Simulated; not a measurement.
# CsBa3H: from a guess to a relaxed structure, part 3 of 4

Where does this trial cell of CsBa3H go when cell and atoms are let free?

DFT PBE, scalar-relativistic, plane waves, PAW. Earlier steps stand in the parts before.

## Step 4: Full relaxation

The end of the coarse run is made exact in the group found at a tolerance of 0.06 Å and reduced to its primitive cell.

Input file input.yaml:

```yaml
crystal:
  lattice:
    - [6.560916885, 0.0, 0.0]
    - [0.0, 6.560916885, 0.0]
    - [0.0, 0.0, 6.560916885]
  atoms:
    - { symbol: Cs, position: [0.0, 0.0, 0.0] }
    - { symbol: Ba, position: [0.5, 0.0, 0.0] }
    - { symbol: Ba, position: [0.0, 0.5, 0.0] }
    - { symbol: Ba, position: [0.0, 0.0, 0.5] }
    - { symbol: H, position: [0.5, 0.5, 0.5] }
basis:
  ecutwfc: 420
kpoints:
  mp_grid: { grid: [6, 6, 6] }
hamiltonian:
  xc: pbe
scf:
  occupations: { method: gaussian, width: 0.1 }
output:
  forces: true
  stress: true
  eigenvalues: true
  write_density: true
  write_potential: true
  elf: true
  volumetric_format: npy
relax:
  adjacent_minimum: "off"
  f_tol: 0.01
  max_steps: 80
  cell: { stress_tol: 0.05 }
```

On the command line:

```
$ dft run input.yaml --threads 1 --pin off --max-ram 2048MiB --backend cpu --events-out ev --progress --plain --runs-dir out
```

Log:

```text
Warning: RAYON_NUM_THREADS=1 ignored (pool sized by the plan → 1); use --threads N
Engine: dft, aarch64-unknown-linux-gnu
Pseudopotentials: kind: paw
Pseudopotential: Cs, paw, valence charge 9, recommended cutoff 420 eV (normal), Cs.paw
Pseudopotential: Ba, paw, valence charge 10, recommended cutoff 420 eV (normal), Ba.paw
Pseudopotential: H, paw, valence charge 1, recommended cutoff 420 eV (normal), H.paw
Functional definition: PBE
  parameter kappa = 0.804
  parameter beta = 0.06672455060314922
  exchange = pbe_x(kappa = kappa, mu = beta*pi^2/3)
  correlation = pbe_c(beta = beta)
Crystal: 5 atoms, lattice volume = 282.419 Å³
Basis set: ecut = 420 eV, 5497 PW (Γ), exchange–correlation on 90×90×90 points (8 copies of the dense FFT grid, shifted against one another)
Bands: 25, of which v1, the nominal top of the filled ones, is band 20 counted from 1 (19 counted from 0)
Symmetry: 48 space group operations
Space group: Pm-3m (ITA 221), of the structure as read, at distance tolerance 6.6e-5 Å
k-points: 20 of 216
Non-local potential: Cs, projectors of the file, l = 0: 3, l = 1: 2, l = 2: 2, l = 3: 2
Non-local potential: Ba, projectors of the file, l = 0: 3, l = 1: 2, l = 2: 2, l = 3: 2
Non-local potential: H, projectors of the file, l = 0: 2, l = 1: 1
PAW form: soft (Blöchl's): semilocal exchange-correlation on the pseudo side does not see the compensation charge
PAW one-centre angular grid: Cs, 194 points (default); XC on 64 Gauss nodes
PAW one-centre angular grid: Ba, 194 points (default); XC on 64 Gauss nodes
PAW one-centre angular grid: H, 110 points (default); XC on 64 Gauss nodes
Initial density: superposition of atomic densities (neutral atoms: chi_scale 0, normalization atom), corrected by the library's trained network
Initial wavefunctions: pseudopotential atomic-orbital guess
Functional: x = pbe(κ = 0.804, μ = 0.2195149727645171), c = pbe(β = 0.06672455060314922)
SCF iter   1: F=—  HF=-23529.876448 eV  |F-HF|=—  |Δ(HF+E_count)|=         —  Δρ=4.59e-3  dr2=2.38e-1  ethr=1.77e-3  ⟨swp⟩=11.2  Hψ=3451  notcnv=0
preconditioner: auto → Kerker (q_TF=auto, 1.970 Å⁻¹)  [metal: Δε(μ)=0.029 eV  Ē_g=1.398 eV  σ=0.100 eV  W_gap=0.16  n_scr=32 (ndim 8)  ℏωp=6.2 eV  f_vac=0.000  D(μ)=7.34/eV (n_scr^D=56)]
SCF iter   2: F=—  HF=-23529.850324 eV  |F-HF|=—  |Δ(HF+E_count)|=   2.61e-2  Δρ=3.02e-3  dr2=1.17e-1  ethr=5.94e-4  ⟨swp⟩=1.4  Hψ=676  notcnv=0  defer=2
SCF iter   3: F=—  HF=-23529.825609 eV  |F-HF|=—  |Δ(HF+E_count)|=   2.47e-2  Δρ=6.24e-4  dr2=2.41e-3  ethr=2.94e-4  ⟨swp⟩=2.6  Hψ=678  notcnv=0  defer=3
SCF iter   4: F=—  HF=-23529.826837 eV  |F-HF|=—  |Δ(HF+E_count)|=   1.23e-3  Δρ=3.66e-4  dr2=7.49e-4  ethr=6.02e-6  ⟨swp⟩=2.9  Hψ=881  notcnv=0  defer=3
SCF iter   5: F=—  HF=-23529.827036 eV  |F-HF|=—  |Δ(HF+E_count)|=   1.99e-4  Δρ=1.21e-4  dr2=1.52e-4  ethr=1.87e-6  ⟨swp⟩=2.0  Hψ=561  notcnv=0  defer=3
SCF iter   6: F=—  HF=-23529.827108 eV  |F-HF|=—  |Δ(HF+E_count)|=   7.17e-5  Δρ=3.73e-5  dr2=5.17e-6  ethr=3.79e-7  ⟨swp⟩=2.0  Hψ=583  notcnv=0  defer=3
SCF iter   7: F=—  HF=-23529.827158 eV  |F-HF|=—  |Δ(HF+E_count)|=   5.03e-5  Δρ=8.81e-6  dr2=4.01e-7  ethr=1.29e-8  ⟨swp⟩=2.1  Hψ=844  notcnv=0  defer=3
SCF iter   8: F=-23529.827159 eV  HF=-23529.827159 eV  |F-HF|=1.47e-8  |Δ(HF+E_count)|=   4.50e-7  Δρ=1.76e-6  dr2=1.25e-8  ethr=2.50e-10  ⟨swp⟩=15.6  Hψ=4464  notcnv=0
SCF 1 converged in 8 iterations: F = -23529.827159 eV  dr2 = 1.25e-8
relax step   1: F+E_penalty+E_count = -23529.82715878 eV  Δ(F+E_penalty+E_count) = +0.000e0 eV  max|allowed force component| = 3.376e-29 eV/Å  Δτ_max = 0.0000 Å  P = +0.404 GPa  Ω = 282.419 Å³  (8 SCF iters, dr2 threshold 1.00e-7 eV, accepted)
Crystal: 5 atoms, lattice volume = 286.780 Å³
Basis set: ecut = 420 eV, 5575 PW (Γ), exchange–correlation on 90×90×90 points (8 copies of the dense FFT grid, shifted against one another)
Initial density: handed on by an earlier stage of this run
Initial wavefunctions: those handed on with the density
iter 1 solved again at ethr=7.33e-6 eV; its pass at ethr=3.10e-3 eV (dr2=2.93e-3 eV) is discarded
SCF iter   1: F=—  HF=-23529.837028 eV  |F-HF|=—  |Δ(HF+E_count)|=         —  Δρ=5.38e-4  dr2=3.05e-3  ethr=7.33e-6  ⟨swp⟩=2.6  Hψ=2968  notcnv=0
preconditioner: auto → Kerker (q_TF=auto, 1.965 Å⁻¹)  [metal: Δε(μ)=0.002 eV  Ē_g=1.413 eV  σ=0.100 eV  W_gap=0.01  n_scr=32 (ndim 8)  ℏωp=6.2 eV  f_vac=0.000  D(μ)=8.49/eV (n_scr^D=56)]
SCF iter   2: F=—  HF=-23529.836654 eV  |F-HF|=—  |Δ(HF+E_count)|=   3.75e-4  Δρ=2.71e-4  dr2=1.08e-3  ethr=7.33e-6  ⟨swp⟩=1.8  Hψ=519  notcnv=0
SCF iter   3: F=—  HF=-23529.836482 eV  |F-HF|=—  |Δ(HF+E_count)|=   1.72e-4  Δρ=1.13e-4  dr2=2.93e-4  ethr=2.70e-6  ⟨swp⟩=1.2  Hψ=504  notcnv=0
SCF iter   4: F=—  HF=-23529.836485 eV  |F-HF|=—  |Δ(HF+E_count)|=   3.10e-6  Δρ=4.92e-5  dr2=1.69e-5  ethr=7.33e-7  ⟨swp⟩=2.0  Hψ=569  notcnv=0
SCF iter   5: F=—  HF=-23529.836492 eV  |F-HF|=—  |Δ(HF+E_count)|=   7.69e-6  Δρ=1.36e-5  dr2=1.42e-6  ethr=4.22e-8  ⟨swp⟩=3.0  Hψ=903  notcnv=0
SCF iter   6: F=-23529.836494 eV  HF=-23529.836494 eV  |F-HF|=2.57e-8  |Δ(HF+E_count)|=   1.30e-6  Δρ=3.13e-6  dr2=6.92e-8  ethr=1.02e-9  ⟨swp⟩=14.5  Hψ=4329  notcnv=0
SCF 2 converged in 6 iterations: F = -23529.836494 eV  dr2 = 6.92e-8
relax step   2: F+E_penalty+E_count = -23529.83649365 eV  Δ(F+E_penalty+E_count) = -9.335e-3 eV  max|allowed force component| = 3.116e-30 eV/Å  Δτ_max = 0.0000 Å  P = +0.296 GPa  Ω = 286.780 Å³  energy of the carried Pulay correction = -1.722e-4 eV  (6 SCF iters, dr2 threshold 4.08e-7 eV, accepted)
Crystal: 5 atoms, lattice volume = 299.433 Å³
Basis set: ecut = 420 eV, 5743 PW (Γ), exchange–correlation on 90×90×90 points (8 copies of the dense FFT grid, shifted against one another)
iter 1 solved again at ethr=5.83e-5 eV; its pass at ethr=3.10e-3 eV (dr2=2.33e-2 eV) is discarded
SCF iter   1: F=—  HF=-23529.853108 eV  |F-HF|=—  |Δ(HF+E_count)|=         —  Δρ=1.45e-3  dr2=2.32e-2  ethr=5.83e-5  ⟨swp⟩=2.2  Hψ=3209  notcnv=0
preconditioner: auto → Kerker (q_TF=auto, 1.951 Å⁻¹)  [metal: Δε(μ)=0.033 eV  Ē_g=1.370 eV  σ=0.100 eV  W_gap=0.19  n_scr=32 (ndim 8)  ℏωp=6.1 eV  f_vac=0.001  D(μ)=9.55/eV (n_scr^D=80)]
SCF iter   2: F=—  HF=-23529.850276 eV  |F-HF|=—  |Δ(HF+E_count)|=   2.83e-3  Δρ=7.41e-4  dr2=8.38e-3  ethr=5.80e-5  ⟨swp⟩=1.6  Hψ=517  notcnv=0
SCF iter   3: F=—  HF=-23529.849044 eV  |F-HF|=—  |Δ(HF+E_count)|=   1.23e-3  Δρ=3.08e-4  dr2=2.32e-3  ethr=2.10e-5  ⟨swp⟩=1.2  Hψ=505  notcnv=0
SCF iter   4: F=—  HF=-23529.848804 eV  |F-HF|=—  |Δ(HF+E_count)|=   2.40e-4  Δρ=1.40e-4  dr2=1.40e-4  ethr=5.81e-6  ⟨swp⟩=2.0  Hψ=584  notcnv=0
SCF iter   5: F=—  HF=-23529.848904 eV  |F-HF|=—  |Δ(HF+E_count)|=   1.00e-4  Δρ=3.91e-5  dr2=1.39e-5  ethr=3.51e-7  ⟨swp⟩=2.6  Hψ=898  notcnv=0
SCF iter   6: F=—  HF=-23529.848917 eV  |F-HF|=—  |Δ(HF+E_count)|=   1.27e-5  Δρ=9.54e-6  dr2=6.84e-7  ethr=3.47e-8  ⟨swp⟩=2.1  Hψ=640  notcnv=0
SCF iter   7: F=-23529.848918 eV  HF=-23529.848918 eV  |F-HF|=3.78e-8  |Δ(HF+E_count)|=   4.93e-7  Δρ=2.40e-6  dr2=3.92e-8  ethr=5.48e-10  ⟨swp⟩=15.5  Hψ=4695  notcnv=0
SCF 3 converged in 7 iterations: F = -23529.848918 eV  dr2 = 3.92e-8
relax step   3: F+E_penalty+E_count = -23529.84891763 eV  Δ(F+E_penalty+E_count) = -1.242e-2 eV  max|allowed force component| = 6.327e-31 eV/Å  Δτ_max = 0.0000 Å  P = +0.046 GPa  Ω = 299.433 Å³  energy of the carried Pulay correction = -6.574e-4 eV  (7 SCF iters, dr2 threshold 2.19e-7 eV, accepted)
Crystal: 5 atoms, lattice volume = 301.878 Å³
Basis set: ecut = 420 eV, 5887 PW (Γ), exchange–correlation on 90×90×90 points (8 copies of the dense FFT grid, shifted against one another)
iter 1 solved again at ethr=1.82e-6 eV; its pass at ethr=3.10e-3 eV (dr2=7.28e-4 eV) is discarded
SCF iter   1: F=—  HF=-23529.849348 eV  |F-HF|=—  |Δ(HF+E_count)|=         —  Δρ=2.66e-4  dr2=7.70e-4  ethr=1.82e-6  ⟨swp⟩=2.6  Hψ=2985  notcnv=0
preconditioner: auto → Kerker (q_TF=auto, 1.948 Å⁻¹)  [metal: Δε(μ)=0.019 eV  Ē_g=1.347 eV  σ=0.100 eV  W_gap=0.10  n_scr=32 (ndim 8)  ℏωp=6.0 eV  f_vac=0.000  D(μ)=9.62/eV (n_scr^D=80)]
SCF iter   2: F=—  HF=-23529.849254 eV  |F-HF|=—  |Δ(HF+E_count)|=   9.32e-5  Δρ=1.34e-4  dr2=2.71e-4  ethr=1.82e-6  ⟨swp⟩=1.8  Hψ=519  notcnv=0
SCF iter   3: F=—  HF=-23529.849219 eV  |F-HF|=—  |Δ(HF+E_count)|=   3.55e-5  Δρ=5.78e-5  dr2=8.01e-5  ethr=6.79e-7  ⟨swp⟩=1.1  Hψ=503  notcnv=0
SCF iter   4: F=—  HF=-23529.849268 eV  |F-HF|=—  |Δ(HF+E_count)|=   4.91e-5  Δρ=2.53e-5  dr2=5.11e-6  ethr=2.00e-7  ⟨swp⟩=2.0  Hψ=612  notcnv=0
SCF iter   5: F=—  HF=-23529.849270 eV  |F-HF|=—  |Δ(HF+E_count)|=   2.08e-6  Δρ=6.61e-6  dr2=3.24e-7  ethr=1.28e-8  ⟨swp⟩=2.2  Hψ=912  notcnv=0
SCF iter   6: F=—  HF=-23529.849231 eV  |F-HF|=—  |Δ(HF+E_count)|=   3.92e-5  Δρ=1.74e-6  dr2=2.30e-8  ethr=8.11e-10  ⟨swp⟩=2.9  Hψ=830  notcnv=0
SCF iter   7: F=—  HF=-23529.849231 eV  |F-HF|=—  |Δ(HF+E_count)|=   2.00e-8  Δρ=3.54e-7  dr2=5.03e-10  ethr=5.75e-11  ⟨swp⟩=2.0  Hψ=695  notcnv=0
SCF iter   8: F=—  HF=-23529.849231 eV  |F-HF|=—  |Δ(HF+E_count)|=   1.01e-9  Δρ=1.09e-7  dr2=8.71e-11  ethr=1.00e-12  ⟨swp⟩=9.8  Hψ=3487  notcnv=0
SCF iter   9: F=-23529.849231 eV  HF=-23529.849231 eV  |F-HF|=1.09e-11  |Δ(HF+E_count)|=  8.37e-11  Δρ=3.85e-8  dr2=1.30e-11  ethr=1.00e-12  ⟨swp⟩=7.2  Hψ=2572  notcnv=0
SCF 4 converged in 9 iterations: F = -23529.849231 eV  dr2 = 1.30e-11
relax step   4: F+E_penalty+E_count = -23529.84923088 eV  Δ(F+E_penalty+E_count) = -3.133e-4 eV  max|allowed force component| = 3.173e-29 eV/Å  Δτ_max = 0.0000 Å  P = +0.007 GPa  Ω = 301.878 Å³  energy of the carried Pulay correction = -7.487e-4 eV  (9 SCF iters, accepted)
Initial wavefunctions: pseudopotential atomic-orbital guess (no wavefunctions were taken with the density)
iter 1 solved again at ethr=9.16e-8 eV; its pass at ethr=3.10e-3 eV (dr2=3.66e-5 eV) is discarded
SCF iter   1: F=—  HF=-23529.849683 eV  |F-HF|=—  |Δ(HF+E_count)|=         —  Δρ=6.25e-5  dr2=1.38e-6  ethr=9.16e-8  ⟨swp⟩=5.3  Hψ=5033  notcnv=0
preconditioner: auto → Kerker (q_TF=auto, 1.948 Å⁻¹)  [metal: Δε(μ)=0.014 eV  Ē_g=1.344 eV  σ=0.100 eV  W_gap=0.08  n_scr=32 (ndim 8)  ℏωp=6.0 eV  f_vac=0.000  D(μ)=9.58/eV (n_scr^D=80)]
SCF iter   2: F=—  HF=-23529.850007 eV  |F-HF|=—  |Δ(HF+E_count)|=   3.24e-4  Δρ=3.04e-5  dr2=1.35e-7  ethr=3.46e-9  ⟨swp⟩=2.0  Hψ=863  notcnv=0
SCF iter   3: F=—  HF=-23529.850102 eV  |F-HF|=—  |Δ(HF+E_count)|=   9.44e-5  Δρ=1.07e-5  dr2=2.28e-8  ethr=3.37e-10  ⟨swp⟩=2.0  Hψ=594  notcnv=0
SCF iter   4: F=—  HF=-23529.850114 eV  |F-HF|=—  |Δ(HF+E_count)|=   1.20e-5  Δρ=4.15e-7  dr2=1.54e-9  ethr=5.71e-11  ⟨swp⟩=2.0  Hψ=610  notcnv=0
SCF iter   5: F=—  HF=-23529.850114 eV  |F-HF|=—  |Δ(HF+E_count)|=   3.23e-9  Δρ=1.76e-7  dr2=3.55e-10  ethr=3.84e-12  ⟨swp⟩=2.1  Hψ=653  notcnv=0
SCF iter   6: F=-23529.850114 eV  HF=-23529.850114 eV  |F-HF|=4.00e-11  |Δ(HF+E_count)|=  1.16e-10  Δρ=6.42e-8  dr2=4.40e-11  ethr=1.00e-12  ⟨swp⟩=6.3  Hψ=2933  notcnv=0
SCF 5 converged in 6 iterations: F = -23529.850114 eV  dr2 = 4.40e-11
relax step   5: F+E_penalty+E_count = -23529.85011367 eV  Δ(F+E_penalty+E_count) = -8.828e-4 eV  max|allowed force component| = 6.153e-30 eV/Å  Δτ_max = 0.0000 Å  P = +0.010 GPa  Ω = 301.878 Å³  stress off target by 9.74e-3 GPa  SCF on the basis re-selected at this cell (its energy is not comparable with the rows above)  (6 SCF iters)
basis re-selected at this cell: Δ(F+E_penalty+E_count) = -8.828e-4 eV, ΔP = +0.002 GPa vs the last step (what re-selecting the basis moved, of the pressure what is left beyond the Pulay correction that the steps carried, after the strain that the cell walked since its last selection, with what the two solves' SCF thresholds leave and, on support functions, any second-order correction that the steps lacked; it is no measure of the basis error at this ecutwfc). This SCF's stress stands 9.74e-3 GPa from its target on what of the cell is left free (relax.cell.stress_tol is 5.00e-2 GPa) and its largest allowed force component is 6.15e-30 eV/Å (relax.f_tol is 1.00e-2 eV/Å): within both
SCF converged after 6 iterations
Free energy (F): -23529.850114 eV
Harris-Foulkes:  -23529.850114 eV  (|F-HF|=4.00e-11)
Internal energy: -23529.802200 eV  (E = F + TS)
E sigma→0 (E₀):  -23529.826157 eV
Entropy (-TS):   -0.047914 eV (-9.583 meV/atom)
Fermi energy:    4.139111 eV
--- Per-component energies (eV) ---
  E_band       = -385.044290
  E_kinetic    = 659.608821
  E_local      = -2055.796437  (includes V_loc(G=0)·N_el)
  E_nonlocal   = 203.237711
  E_hartree    = 738.041610
  E_xc         = -683.191163
  E_vxc        = -539.868041  (∫ρ·V_xc dr)
  E_paw        = -20744.707078  (= ΣΔE_a)
  E_vpaw       = -128.308856  (= ΣTr[D̂ρ^β])
  E_aug_tail   = -0.000924  (compensation charges beyond the density's cutoff)
  E_ewald      = -1646.994739
  E_smearing   = -0.047914  (= −TS)
  E_closure    = 0.000000  (closes the sum)
  Σ components = -23529.850114   (vs F -23529.850114, Δ=0.00e0)
--- Forces (eV/Å), atoms counted from 1 ---
  atom   1  Cs     0.00000000    -0.00000000     0.00000000
  atom   2  Ba     0.00000000     0.00000000    -0.00000000
  atom   3  Ba     0.00000000    -0.00000000     0.00000000
  atom   4  Ba     0.00000000    -0.00000000    -0.00000000
  atom   5  H      0.00000000    -0.00000000    -0.00000000
  max |Σ_I F_I| component: 1.13e-29 eV/Å
--- Stress (GPa, compression-positive) ---
        0.009737       0.000000       0.000000
        0.000000       0.009737      -0.000000
        0.000000      -0.000000       0.009737
  P = ⅓ Tr σ = 0.0097 GPa (0.097 kbar)
--- Band table (eV; the first three rows and the last of 20) ---
  k-point 0: bands = ["-25.1200", "-25.0888", "-25.0888", "-19.3727", "-10.7319", "-10.7319", "-10.7319", "-10.2366", "-10.2366", "-10.2366", "-10.2303", "-10.2303", "-10.2303", "-5.8972", "-5.8972", "-5.8972", "2.0095", "3.3958", "3.3958", "3.3958", "3.8160", "4.2664", "4.2664", "5.0702", "5.0702"]
  k-point 1: bands = ["-25.1180", "-25.0902", "-25.0888", "-19.3785", "-10.7273", "-10.7273", "-10.6585", "-10.2394", "-10.2394", "-10.2371", "-10.2349", "-10.2321", "-10.2321", "-6.0515", "-5.9018", "-5.9018", "2.1210", "3.4146", "3.5172", "3.5172", "3.7558", "4.3486", "4.3717", "5.0864", "5.1849"]
  k-point 2: bands = ["-25.1131", "-25.0940", "-25.0888", "-19.3899", "-10.7179", "-10.7179", "-10.4925", "-10.2528", "-10.2477", "-10.2477", "-10.2381", "-10.2330", "-10.2330", "-6.3604", "-5.9109", "-5.9109", "2.4066", "3.4362", "3.4542", "3.8215", "3.8215", "4.6227", "4.6259", "5.1519", "5.1957"]
  k-point 19: bands = ["-25.0968", "-25.0968", "-25.0968", "-19.4415", "-10.3850", "-10.3850", "-10.3780", "-10.3293", "-10.3293", "-10.3293", "-10.1771", "-10.1771", "-10.1771", "-6.5659", "-6.5659", "-6.5659", "2.7995", "4.2731", "4.2731", "4.2731", "4.9686", "4.9686", "4.9686", "5.3759", "5.3759"]
--- Relaxed structure (4 steps of the walk, 4 accepted, 1 SCFs on fresh bases) ---
  F+E_penalty+E_count = -23529.85011367 eV   max|allowed force component| = 6.153e-30 eV/Å   (the final SCF, on the basis selected at the relaxed cell)
  cell:  # Å, volume = 301.8784 Å³
    - [6.708272184458866, -1.604941620322695e-35, 8.345696425678021e-34]
    - [1.011113220803299e-33, 6.708272184458866, 0.0]
    - [7.0617431294198645e-34, 0.0, 6.708272184458866]
  atoms:
    - { symbol: Cs, position: [8.36605681455651e-35, 3.0822314579766964e-35, -4.892430886526957e-37] }
    - { symbol: Ba, position: [0.49999999999999994, 1.4677292657698778e-36, 4.4031877972265554e-36] }
    - { symbol: Ba, position: [-6.066614298215241e-35, 0.49999999999999994, -2.9354585312706958e-36] }
    - { symbol: Ba, position: [-3.620398855333044e-35, 3.9139447086380306e-36, 0.49999999999999994] }
    - { symbol: H, position: [0.49999999999999994, 0.49999999999999994, 0.49999999999999994] }
```

It took 52 s on 1 thread of Arm Neoverse V2, shared host; peak memory 0.52 GiB.

The steps of the relaxation:

```
step  energy from step 1 (eV/cell)  largest force component (eV/Å)  pressure (GPa)  volume (Å³)
   1                        0.0000                          0.0000            0.40       282.42
   2                       -0.0093                          0.0000            0.30       286.78
   3                       -0.0218                          0.0000            0.05       299.43
   4                       -0.0221                          0.0000            0.01       301.88
   5                       -0.0230                          0.0000            0.01       301.88
```

Step 1 is the start. Step 5 repeats the geometry before it on a plane-wave basis chosen anew for that cell, so its energy need not be comparable with the rows above.

|  | before | after | change |
| --- | --- | --- | --- |
| a (Å) | 6.561 | 6.708 | +2.2 % |
| b (Å) | 6.561 | 6.708 | +2.2 % |
| c (Å) | 6.561 | 6.708 | +2.2 % |
| volume (Å³/atom) | 56.48 | 60.38 | +6.9 % |
| shortest distance (Å) | 3.280 | 3.354 | +2.2 % |
| space group (0.01 Å) | Pm-3m | Pm-3m | same |

Forces and stress were held to the start's 48 operations: a distortion of lower symmetry was not tested.

Density in a lattice plane of the grid's cell (edges 6.71 and 6.71 Å, at 0.000 of the third edge), which holds Cs and Ba.

Ten even steps from ' ' (-0.05 e/Å³) to '@' (1.36 e/Å³):
```
--++%%**--......--##@@##++##@@##--......--**%%++
######==::......::==%%@@@@@@%%==::......::==####
++==--::....    ..::--++++++--::..    ....::--==
::......          ..............          ......
......                                      ....
........                                  ......
++++--::..                              ..::--++
@@@@%%==::..                          ..::==%%@@
++##@@##--..                          ..--##@@##
..==@@%%--..                          ..--%%@@==
++##@@##--..                          ..--##@@##
@@@@%%==::..                          ..::==%%@@
++++--::..                              ..::--++
........                                  ......
......                                      ....
::......          ..............          ......
++==--::....    ..::--++++++--::..    ....::--==
######==::......::==%%@@@@@@%%==::......::==####
--++%%**--......--##@@##++##@@##--......--**%%++
  ::####==......==%%@@==..==@@%%==......==####::
```
Columns run along the first of these edges and rows up along the second, over one cell in 24 and 20 even steps from the bottom left corner. Atoms in the plane (fractional): Cs at (0.00, 1.00), Ba at (0.50, 0.00), Ba at (1.00, 0.50).

ELF in the same plane.

Ten even steps from ' ' (0.02) to '@' (0.87):
```
..--%%@@%%--  ..**@@%%--..--%%@@**..  --%%@@%%--
%%@@@@@@**::  ..++@@@@@@%%@@@@@@++..  ::**@@@@@@
@@@@%%**==......--**%%@@@@@@%%**--......==**%%@@
====--::::::::....::--==++==--::....::::::::--==
        ..::--::....          ....::--::..      
::::::......::--::..          ..::--::......::::
@@%%%%**--..........          ..........--**%%%%
%%@@@@@@**::                          ::**@@@@@@
..--%%@@%%--                          --%%@@%%--
    **@@%%==                          ==%%@@**  
..--%%@@%%--                          --%%@@%%--
%%@@@@@@**::                          ::**@@@@@@
@@%%%%**--..........          ..........--**%%%%
::::::......::--::..          ..::--::......::::
        ..::--::....          ....::--::..      
====--::::::::....::--==++==--::....::::::::--==
@@@@%%**==......--**%%@@@@@@%%**--......==**%%@@
%%@@@@@@**::  ..++@@@@@@%%@@@@@@++..  ::**@@@@@@
..--%%@@%%--  ..**@@%%--..--%%@@**..  --%%@@%%--
    **@@%%--  ..##@@**      **@@##..  --%%@@**  
```
Columns run along the first of these edges and rows up along the second, over one cell in 24 and 20 even steps from the bottom left corner. Atoms in the plane (fractional): Cs at (0.00, 1.00), Ba at (0.50, 0.00), Ba at (1.00, 0.50).

Both are smooth fields of the valence electrons: close to the nuclei they are not physical.

The highest ELF values outside the cores: 1.00 at H; 0.56 between the atoms, 2.7 Å from Cs.

(Continued in part 4 of 4.)
